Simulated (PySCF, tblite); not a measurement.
**C₄H₁₀AsOSi radical: geometry, infrared bands and EPR parameters**

Wanted: the infrared bands and EPR parameters of C₄H₁₀AsOSi radical (`C[CH][SiH2][AsH]CC=O`), by calculation.

The runs use tblite 0.8.0 and PySCF 2.14.0, with density-fitted response routines of our own; the level of theory stands in each step. All values are computed, except where a source is named. Atoms count from 0, in the outputs and in this text.

## Step 1: The starting structure

17 atoms, charge 0, multiplicity 2; geometry from: force field or distance geometry start.

Bonds of the start (Å): C0–C1 1.53, C1–Si2 1.86, Si2–As3 2.31, As3–C4 1.96, C4–C5 1.48, C5–O6 1.21, C0–H7 1.12, C0–H8 1.12, C0–H9 1.10, C1–H10 1.12, Si2–H11 1.48, Si2–H12 1.49, As3–H13 1.57, C4–H14 1.13, C4–H15 1.11, C5–H16 1.07.

## Step 2: Geometry optimisation with GFN2-xTB

Job settings and geometry (Å):

```
{"job": {"kind": "relax", "xc": "GFN2-xTB", "basis": "xTB"}, "charge": 0, "multiplicity": 2}
C      3.404600     0.111100     0.504000
C      2.230200    -0.862700     0.358600
Si     0.819600     0.168500    -0.280100
As    -1.136500    -1.032400    -0.495400
C     -2.630000     0.229100    -0.677800
C     -3.547900     0.261900     0.478400
O     -4.230400    -0.714100     0.674700
H      3.981400    -0.075700     1.443200
H      2.941300     1.125000     0.609200
H      4.060600     0.078200    -0.380400
H      2.526200    -1.525900    -0.492800
H      1.286600     0.727000    -1.567800
H      0.620200     1.248800     0.729900
H     -1.360700    -2.034500     0.687300
H     -2.157000     1.245000    -0.857200
H     -3.227000    -0.051600    -1.567600
H     -3.588400     1.114300     1.122900
```

Command:

```console
> OMP_NUM_THREADS=1 python probes_run.py task.json out
```

One launch serves the whole session: the jobs run in the order shown.

Log:

```text
step      E/eV     max force
  0    -589.32423    2.755
  1    -589.69747    2.085
  2    -590.01979    1.488
  3    -590.20424    1.715
  4    -590.36334    0.933
  5    -590.47346    0.677
  6    -590.53681    0.657
  7    -590.60648    0.623
  8    -590.66588    0.668
  9    -590.72648    0.536
 10    -590.77446    0.554
 11    -590.80971    0.510
 12    -590.83705    0.591
 13    -590.86181    0.521
 14    -590.88249    0.365
 15    -590.89883    0.320
 16    -590.91295    0.236
 17    -590.92313    0.221
 18    -590.92928    0.165
 19    -590.93333    0.262
 20    -590.93711    0.163
 21    -590.94157    0.153
 22    -590.94732    0.179
 23    -590.95142    0.179
 24    -590.95570    0.184
 25    -590.95909    0.149
 26    -590.96255    0.211
 27    -590.96636    0.226
 28    -590.97079    0.183
 29    -590.97570    0.188
 30    -590.98087    0.196
 31    -590.98542    0.143
 32    -590.98876    0.145
 33    -590.99098    0.149
 34    -590.99267    0.109
 35    -590.99438    0.103
 36    -590.99631    0.107
 37    -590.99866    0.132
 38    -591.00179    0.148
 39    -591.00587    0.184
 40    -591.01027    0.189
 41    -591.01431    0.123
 42    -591.01744    0.148
 43    -591.02009    0.125
 44    -591.02332    0.134
 45    -591.02727    0.137
 46    -591.03035    0.287
 47    -591.03379    0.241
 48    -591.03651    0.176
 49    -591.03980    0.092
 50    -591.04076    0.076
 51    -591.04175    0.079
 52    -591.04230    0.084
 53    -591.04299    0.061
 54    -591.04351    0.059
 55    -591.04383    0.045
 56    -591.04410    0.050
 57    -591.04443    0.045
 58    -591.04474    0.045
 59    -591.04494    0.030
 60    -591.04504    0.023
 61    -591.04511    0.023
 62    -591.04519    0.026
 63    -591.04530    0.034
 64    -591.04545    0.041
 65    -591.04562    0.039
 66    -591.04576    0.026
 67    -591.04585    0.025
 68    -591.04592    0.023
 69    -591.04601    0.024
 70    -591.04613    0.035
 71    -591.04629    0.042
 72    -591.04648    0.036
 73    -591.04669    0.032
 74    -591.04692    0.036
 75    -591.04713    0.034
 76    -591.04734    0.043
 77    -591.04759    0.045
 78    -591.04790    0.056
 79    -591.04829    0.064
 80    -591.04870    0.048
 81    -591.04916    0.052
 82    -591.04979    0.067
 83    -591.05077    0.117
 84    -591.05215    0.148
 85    -591.05367    0.118
 86    -591.05490    0.071
 87    -591.05562    0.057
 88    -591.05609    0.088
 89    -591.05443    0.180
 90    -591.05699    0.080
 91    -591.05726    0.049
 92    -591.05761    0.082
 93    -591.05779    0.044
 94    -591.05796    0.044
 95    -591.05849    0.031
 96    -591.05874    0.040
 97    -591.05908    0.060
 98    -591.05937    0.060
 99    -591.05963    0.035
100    -591.05978    0.030
101    -591.05978    0.050
102    -591.06006    0.043
103    -591.06025    0.044
104    -591.06098    0.056
105    -591.06180    0.070
106    -591.06245    0.074
107    -591.06329    0.067
108    -591.06364    0.068
109    -591.06415    0.053
110    -591.06513    0.059
111    -591.06604    0.087
112    -591.06732    0.137
113    -591.06854    0.166
114    -591.06991    0.303
115    -591.07164    0.167
116    -591.07398    0.237
117    -591.07683    0.245
118    -591.07933    0.124
119    -591.08053    0.133
120    -591.07957    0.529
121    -591.08344    0.053
122    -591.08448    0.055
123    -591.08539    0.366
124    -591.08679    0.067
125    -591.08724    0.079
126    -591.08803    0.104
127    -591.08862    0.083
128    -591.08945    0.058
129    -591.09028    0.081
130    -591.09093    0.167
131    -591.09141    0.086
132    -591.09206    0.070
133    -591.09300    0.058
134    -591.09406    0.066
135    -591.09542    0.080
136    -591.09674    0.082
137    -591.09777    0.169
138    -591.09874    0.087
139    -591.09967    0.091
140    -591.10081    0.101
141    -591.10146    0.101
142    -591.10193    0.079
143    -591.10232    0.060
144    -591.10282    0.053
145    -591.10343    0.064
146    -591.10407    0.068
147    -591.10462    0.104
148    -591.10515    0.064
149    -591.10569    0.041
150    -591.10608    0.045
151    -591.10642    0.046
152    -591.10684    0.036
153    -591.10709    0.042
154    -591.10730    0.061
155    -591.10750    0.033
156    -591.10769    0.031
157    -591.10786    0.028
158    -591.10798    0.024
159    -591.10805    0.023
160    -591.10810    0.020
161    -591.10816    0.021
162    -591.10822    0.023
163    -591.10830    0.021
164    -591.10837    0.018
165    -591.10844    0.017
166    -591.10851    0.022
167    -591.10861    0.031
168    -591.10875    0.041
169    -591.10893    0.044
170    -591.10917    0.045
171    -591.10951    0.055
172    -591.11005    0.064
173    -591.11076    0.128
174    -591.11135    0.071
175    -591.11188    0.285
176    -591.11283    0.107
177    -591.11347    0.065
178    -591.11506    0.230
179    -591.11626    0.104
180    -591.11620    0.351
181    -591.11867    0.098
182    -591.11958    0.090
183    -591.12044    0.141
184    -591.12139    0.072
185    -591.12256    0.054
186    -591.12362    0.207
187    -591.12224    0.388
188    -591.12495    0.062
189    -591.12560    0.070
190    -591.12684    0.071
191    -591.12735    0.074
192    -591.12789    0.062
193    -591.12862    0.061
194    -591.12905    0.053
195    -591.12942    0.046
196    -591.12973    0.055
197    -591.12995    0.116
198    -591.13017    0.084
199    -591.13048    0.077
200    -591.13089    0.065
201    -591.13127    0.068
202    -591.13174    0.070
203    -591.13240    0.077
204    -591.13345    0.109
205    -591.13476    0.123
206    -591.13602    0.096
207    -591.13704    0.069
208    -591.13771    0.058
209    -591.13814    0.044
210    -591.13839    0.068
211    -591.13859    0.035
212    -591.13876    0.025
213    -591.13895    0.024
214    -591.13902    0.021
215    -591.13911    0.018
216    -591.13917    0.018
217    -591.13922    0.014
218    -591.13925    0.015
219    -591.13928    0.012
220    -591.13930    0.012
221    -591.13932    0.012
222    -591.13935    0.011
223    -591.13937    0.011
224    -591.13939    0.010
225    -591.13941    0.011
226    -591.13944    0.013
227    -591.13949    0.021
228    -591.13957    0.033
229    -591.13971    0.042
230    -591.13995    0.043
231    -591.14030    0.056
232    -591.14072    0.056
233    -591.14112    0.048
234    -591.14141    0.053
235    -591.14167    0.069
236    -591.14174    0.080
237    -591.14203    0.030
238    -591.14209    0.088
239    -591.14232    0.051
240    -591.14243    0.029
241    -591.14252    0.038
242    -591.14261    0.024
243    -591.14265    0.012
244    -591.14269    0.012
245    -591.14272    0.013
246    -591.14274    0.010
```

Relaxation path: (not every step is listed)

| step | energy from step 0 (eV) | largest force (eV/Å) |
| --- | --- | --- |
| 0 | 0.0000 | 2.7554 |
| 1 | -0.3732 | 2.0846 |
| 2 | -0.6956 | 1.4881 |
| 3 | -0.8800 | 1.7145 |
| 4 | -1.0391 | 0.9333 |
| 5 | -1.1492 | 0.6767 |
| 6 | -1.2126 | 0.6565 |
| 7 | -1.2823 | 0.6232 |
| 8 | -1.3417 | 0.6678 |
| 31 | -1.6612 | 0.1427 |
| 54 | -1.7193 | 0.0585 |
| 77 | -1.7234 | 0.0450 |
| 100 | -1.7356 | 0.0298 |
| 123 | -1.7612 | 0.3657 |
| 146 | -1.7798 | 0.0680 |
| 169 | -1.7847 | 0.0443 |
| 192 | -1.8037 | 0.0615 |
| 215 | -1.8149 | 0.0184 |
| 238 | -1.8179 | 0.0882 |
| 241 | -1.8183 | 0.0380 |
| 242 | -1.8184 | 0.0239 |
| 243 | -1.8184 | 0.0117 |
| 244 | -1.8185 | 0.0122 |
| 245 | -1.8185 | 0.0125 |
| 246 | -1.8185 | 0.0095 |

Distances of close pairs at the start and the end, largest changes first:

| bond | before (Å) | after (Å) | change (Å) |
| --- | --- | --- | --- |
| Si2–As3 | 2.305 | 2.372 | +0.067 |
| As3–H13 | 1.566 | 1.500 | -0.067 |
| C0–C1 | 1.533 | 1.480 | -0.052 |
| As3–C4 | 1.963 | 2.010 | +0.046 |
| C4–H14 | 1.135 | 1.090 | -0.044 |
| C5–H16 | 1.069 | 1.112 | +0.043 |
| C1–H10 | 1.119 | 1.084 | -0.036 |
| C0–H8 | 1.120 | 1.087 | -0.033 |

The end geometry stands in the next job.

## Step 3: Vibrational analysis with GFN2-xTB

Job settings and geometry (Å):

```
{"job": {"kind": "ir", "xc": "GFN2-xTB", "basis": "xTB"}, "charge": 0, "multiplicity": 2}
C      3.148305    -0.210358     0.829757
C      2.183882    -0.211415    -0.293196
Si     0.493591     0.512785    -0.253064
As    -0.973267    -1.296824    -0.702176
C     -2.723150    -0.320916    -0.857616
C     -2.708753     0.661830     0.232762
O     -3.099568     0.466734     1.355999
H      3.464937    -1.226520     1.079838
H      2.727967     0.256507     1.716238
H      4.056143     0.332907     0.550706
H      2.521742    -0.723836    -1.186089
H      0.274028     1.489540    -1.347104
H      0.286187     1.193169     1.031207
H     -1.142826    -1.628650     0.750453
H     -2.766016     0.142514    -1.843739
H     -3.522848    -1.052883    -0.738633
H     -2.227352     1.627448    -0.036329
```

Log:

```text
mode    cm-1     km/mol
  1     -13.1      3.44
  2      33.3      2.03
  3      61.1      1.53
  4      78.2      0.33
  5     107.1      3.33
  6     119.9      5.61
  7     152.5      1.22
  8     238.7      4.14
  9     267.7      0.40
 10     338.6      3.47
 11     411.8     54.79
 12     484.9     26.05
 13     503.1     18.63
 14     525.9     39.87
 15     571.6     15.39
 16     620.4    145.35
 17     646.4     61.92
 18     671.0      5.22
 19     747.4      7.32
 20     785.7    203.40
 21     865.0     42.29
 22     910.8      2.27
 23     958.7      0.87
 24     993.7     22.94
 25    1020.1     26.05
 26    1108.5     72.03
 27    1127.3     57.00
 28    1151.9     14.01
 29    1286.9     47.11
 30    1382.1     11.88
 31    1387.4      9.39
 32    1422.7      3.49
 33    1460.5      3.30
 34    1478.2     11.54
 35    1742.9    424.10
 36    1941.9    549.94
 37    2065.3    338.41
 38    2202.0    278.15
 39    2700.0    142.46
 40    2924.5     15.68
 41    2956.1     27.79
 42    2962.2     23.49
 43    2968.8     29.08
 44    3022.4     23.21
 45    3043.5     32.17
```

The strongest bands and the atoms that carry them (share of the mass-weighted mode):

| cm⁻¹ | km/mol | atoms |
| --- | --- | --- |
| 620 | 145.3 | H12 49 %, H13 38 % |
| 786 | 203.4 | H12 39 %, H11 39 %, Si2 12 % |
| 1108 | 72.0 | H15 37 %, H14 37 %, C4 18 % |
| 1743 | 424.1 | C5 60 %, O6 37 % |
| 1942 | 549.9 | H13 98 % |
| 2065 | 338.4 | H11 97 % |
| 2202 | 278.1 | H12 97 % |
| 2700 | 142.5 | H16 94 % |

## Step 4: g tensor and hyperfine couplings: B3LYP/def2-TZVP-core+pcH-1

Same as in step 3 but for these lines:

```diff
@@ -1,2 +1,2 @@
-{"job": {"kind": "ir", "xc": "GFN2-xTB", "basis": "xTB"}, "charge": 0, "multiplicity": 2}
+{"job": {"kind": "epr", "basis": "pcH-1"}, "charge": 0, "multiplicity": 2}
 C      3.148305    -0.210358     0.829757
```

Level: UKS B3LYP, def2-TZVP-core on As, pcH-1 on C H O Si, non-relativistic, mean-field spin-orbit, GIAO.

Log:

```text
UKS, coarse grid
  cycle   1  E = -2758.87769325  |g| = 1.49e+00
  cycle   2  E = -2758.14105878  |g| = 1.58e+00
  cycle   3  E = -2758.78602425  |g| = 8.82e-01
  cycle   4  E = -2759.06398974  |g| = 1.50e-01
  cycle   5  E = -2759.06770719  |g| = 8.19e-02
  cycle   6  E = -2759.07034715  |g| = 1.80e-02
  cycle   7  E = -2759.07051230  |g| = 5.68e-03
  cycle   8  E = -2759.07052870  |g| = 1.72e-03
  cycle   9  E = -2759.07052877  |g| = 4.46e-04
UKS, final grid
  cycle   1  E = -2759.07054044  |g| = 4.39e-04
  cycle   2  E = -2759.07054036  |g| = 5.93e-04
  cycle   3  E = -2759.07054055  |g| = 5.59e-05
  cycle   4  E = -2759.07054056  |g| = 3.40e-05
  cycle   5  E = -2759.07054056  |g| = 2.74e-05
E = -2759.07054056 Eh   <S^2> = 0.7540 (exact 0.7500)
g shifts (ppm)      1          2          3
  rmc          -133       -133       -133
  gc              7         30         26
  oz_so       -1163       1225       1848
  total       -1290       1121       1741
hyperfine (MHz)  atom isotope    a_iso     a_fc   dipolar eigenvalues
    0   13C     -30.53     -30.54     -3.08      1.04      2.04
    1   13C      79.22      79.32    -73.47    -72.31    145.78
    2  29Si      50.69      50.78     -2.71      0.79      1.92
    3  75As      65.49      67.47    -18.51    -16.34     34.86
    4   13C       5.24       5.20     -1.20     -1.18      2.39
    5   13C      -0.40      -0.39     -0.27     -0.13      0.39
    6   17O       0.03       0.01     -0.16     -0.06      0.21
    7    1H     108.02     108.02     -5.22     -3.40      8.62
    8    1H       2.63       2.62     -4.37     -3.70      8.06
    9    1H     127.26     127.26     -5.57     -3.22      8.79
   10    1H     -54.43     -54.45    -34.55     -0.95     35.50
   11    1H      70.64      70.65     -3.14     -1.73      4.87
   12    1H      -2.48      -2.48     -3.00     -2.67      5.67
   13    1H      -3.92      -3.94     -1.82     -1.08      2.91
   14    1H      -0.68      -0.70     -1.09     -0.26      1.35
   15    1H       4.19       4.18     -1.07     -0.05      1.11
   16    1H      -0.30      -0.29     -0.82     -0.59      1.41
```

It took 3.5 min on 1 thread of Intel Xeon Platinum 8488C, shared host; peak memory 1 GiB.

Principal g values 2.00103, 2.00344, 2.00406; g(iso) = 2.00284, against 2.00232 for a free electron.

Hyperfine couplings; where a row names several nuclei, a(iso) is their mean (it holds for fast rotation or exchange) and the dipolar term the largest among them:

| nuclei | isotope | a(iso) (MHz) | a(iso) (G, at g = 2.0023) | largest dipolar term (MHz) |
| --- | --- | --- | --- | --- |
| H7, H8, H9 | 1H | 79.3 | 28.3 | 8.8 |
| C1 | 13C | 79.2 | 28.3 | 145.8 |
| As3 | 75As | 65.5 | 23.4 | 34.9 |
| H10 | 1H | -54.4 | -19.4 | 35.5 |
| Si2 | 29Si | 50.7 | 18.1 | -2.7 |
| H11, H12 | 1H | 34.1 | 12.2 | 5.7 |
| C0 | 13C | -30.5 | -10.9 | -3.1 |
| C4 | 13C | 5.2 | 1.9 | 2.4 |
| H13 | 1H | -3.9 | -1.4 | 2.9 |
| H14, H15 | 1H | 1.8 | 0.6 | 1.3 |
| C5 | 13C | -0.4 | -0.1 | 0.4 |
| H16 | 1H | -0.3 | -0.1 | 1.4 |
| O6 | 17O | 0.0 | 0.0 | 0.2 |

Mulliken spin populations:

C0 -0.08; C1 0.97; Si2 -0.04; As3 0.05; C4 0.01; C5 0.00; O6 0.00; H7 0.04; H8 0.00; H9 0.05; H10 -0.04; H11 0.04; H12 0.00; H13 0.00; H14 0.00; H15 0.00; H16 0.00

In first order the couplings over 0.8 MHz of 1H, 75As give 576 distinct lines over 201.4 G, if the averaged nuclei exchange fast; the same motion can average rows kept apart here too.

Orbitals, density, ELF and potential are computed afterwards from the orbital file.

ELF in a plane through or near 5 of the atoms.

Ten even steps from '0' (0.00) to '9' (1.00):
```
0000000000000000000000000000
0000000000000000000000000000
0000000000001100000000000000
0000000000027730000000000000
0000000000069970000000000000
0000000000089991067410000000
0000221100079991199851000000
0003886210049971199962000000
0007999422331122058642000000
0018999556867813002551000000
0006998472783636113663100000
0001663263482177335885100000
0000000289752476335995100000
0000000699820266422773000000
0000000799920167530230000000
0000000599600278730000000000
0000000145100267630000000000
0000000000000046520000000000
0000000000000001100000000000
0000000000000000000000000000
```
The map spans 13.4 Å across and 8.3 Å up, centred on the molecule. Atoms in the plane (x, y in Å): C1 (-2.1, -0.5), Si2 (-0.4, 0.1), H9 (-4.1, 0.3), H10 (-2.3, -1.6), H16 (2.3, 1.3).

On the surface of density 0.002 e/bohr³ the electrostatic potential runs from -1.74 V near O6 to 1.07 V near H14.

The spin density lies nearest to C1 65 %; H10 9 %.

## Step 5: Outcome

| quantity | value |
| --- | --- |
| strongest single infrared mode (GFN2-xTB) | 1942 cm⁻¹, 550 km/mol |
| zero-point energy (GFN2-xTB) | 75.0 kcal/mol |
| g(iso) (B3LYP) | 2.00284 |
| ⟨S²⟩ | 0.754 (exact 0.75) |
| largest a(iso) (averaged by class) | 1H on H7, H8, H9, 79.3 MHz |
| potential on the surface of density 0.002 e/bohr³, 1st and 99th percentile | -1.74 V and 1.07 V |

In words: Over 246 steps the energy fell by 1.819 eV; of the close pairs, Si2–As3 changed most, 2.305 to 2.372 Å. The lowest mode is slightly imaginary (13i cm⁻¹), a soft motion within the noise of the Hessian, so the minimum is not strictly shown. The strongest single mode, at 1942 cm⁻¹, moves mainly H13. GFN2-xTB is a fitted tight-binding method: band positions and strengths are rough. Its intensities can rank the bands wrongly. C1 carries the largest spin population, 0.97 e. The isotropic g lies 0.5 ppt above the free-electron value. The hyperfine terms hold no scalar relativity, which the heavier nuclei need. These values are for one conformer; the search (at its own cheap level) found 2 more, at 0.60, 0.87 kcal/mol, and measured spectra average over such forms.
